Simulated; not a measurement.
**ClH4NSi: interaction energy of a dimer with the counterpoise correction from a Python script**

How strongly do two molecules of ClH4NSi bind, and how much of that is basis error? Wanted for ClH4NSi: the interaction energy of a dimer with the counterpoise correction. SMILES: N[SiH2]Cl.

Program: an electronic-structure code through its Python package. Level of theory: MP2/def2-SVP. These are calculated values, not measurements.

## (1) The system

Bond lengths: N1–Si2 1.651 Å, Si2–Cl3 2.024 Å, N1–H4 1.066 Å, N1–H5 1.036 Å, Si2–H6 1.494 Å, Si2–H7 1.498 Å. Angles: N1–Si2–Cl3 107.5°, N1–Si2–H6 108.4°, N1–Si2–H7 109.0°, Cl3–Si2–H6 109.2°, Cl3–Si2–H7 110.9°, H6–Si2–H7 111.7°, Si2–N1–H4 105.8°, Si2–N1–H5 110.3°, H4–N1–H5 104.0°.

The script holds or builds the structure itself.

## (2) The code

The input, clh4nsi_dimer.py:

```python
"""Interaction energy of two ClH4NSi molecules, with the counterpoise correction."""

import dft as az

config = {
    "basis_set": "def2-SVP",
    "level": "mp2",
}

FIRST = [
    ("N", (-0.7883, -0.2696, -0.6956)),
    ("Si", (0.5504, 0.0179, 0.2264)),
    ("Cl", (0.5739, -1.3561, 1.7122)),
    ("H", (-0.8955, 0.5835, -1.3253)),
    ("H", (-1.6402, -0.2542, -0.1059)),
    ("H", (0.4285, 1.3825, 0.8214)),
    ("H", (1.7715, -0.1041, -0.6334)),
]
SECOND = [
    ("N", (2.8335, 3.1951, -0.9658)),
    ("Si", (3.0744, 4.2485, 0.282)),
    ("Cl", (5.0202, 4.8039, 0.244)),
    ("H", (1.8776, 2.7561, -0.7945)),
    ("H", (3.4916, 2.3979, -0.8946)),
    ("H", (2.7928, 3.5337, 1.563)),
    ("H", (2.1767, 5.4345, 0.1009)),
]

def energy(atoms, ghosts=()):
    molecule = az.Crystal.molecule()
    for symbol, xyz in atoms:
        molecule = molecule.atom(symbol, xyz)
    calc = (
        molecule.calculation()
        .basis(gaussian=config["basis_set"])
        .correlation(config["level"])
    )
    deck = calc.input()
    if ghosts:
        deck = deck.set(az.key.basis.gaussian.ghost_atoms, [{"symbol": s, "position_ang": list(xyz)} for s, xyz in ghosts])
    return az.Session.from_dict(deck).plan().execute().report["free_energy_ev"]


def main() -> None:
    # ghost atoms carry the functions of the partner
    both = energy(FIRST + SECOND)
    alone = energy(FIRST) + energy(SECOND)
    ghosted = energy(FIRST, SECOND) + energy(SECOND, FIRST)
    print(f"dimer {both:.6f} eV")
    print(f"interaction, uncorrected   {(both - alone):8.3f} eV")
    print(f"interaction, counterpoise  {(both - ghosted):8.3f} eV")
    print(f"basis-set superposition    {(alone - ghosted):8.3f} eV")


if __name__ == "__main__":
    main()
```

## (3) Launch

Started as:

```
> python clh4nsi_dimer.py
```

Output:

```text
dimer -43832.031539 eV
interaction, uncorrected     -0.023 eV
interaction, counterpoise     0.012 eV
basis-set superposition       0.034 eV
```

Wall time 10 s (1 thread of Arm Neoverse V1, shared host); peak memory 0.38 GiB.

## (4) The engine's runs

From the records of these 5 runs:

```tsv
run	system	ghost atoms	energy (eV)	iterations in all	CPU time (s)
1	Cl2H8N2Si2	not set	-43832.0315	11	4.2
2	ClH4NSi	not set	-21916.0044	11	0.53
3	ClH4NSi	not set	-21916.0043	11	0.53
4	ClH4NSi	a list of 7	-21916.0190	14	2.2
5	ClH4NSi	a list of 7	-21916.0242	14	2.2
```

Totals carry meaning only in balanced differences at one level of theory.

## (5) Results

```
                        quantity      value
 interaction energy, uncorrected  -0.023 eV
interaction energy, counterpoise   0.012 eV
                   runs compared          5
```

**Reading.** The counterpoise correction turns the binding into repulsion: what looked like attraction was the basis set's error. Uncorrected it is -0.023 eV, with the counterpoise correction 0.012 eV; the difference, 0.035 eV, is the superposition error. The sign changes with the correction, so this basis doesn't settle it. The dimer is a generated trial pose of unrelaxed monomers, not a minimum, so the figure is no binding energy, and the basis set is small.
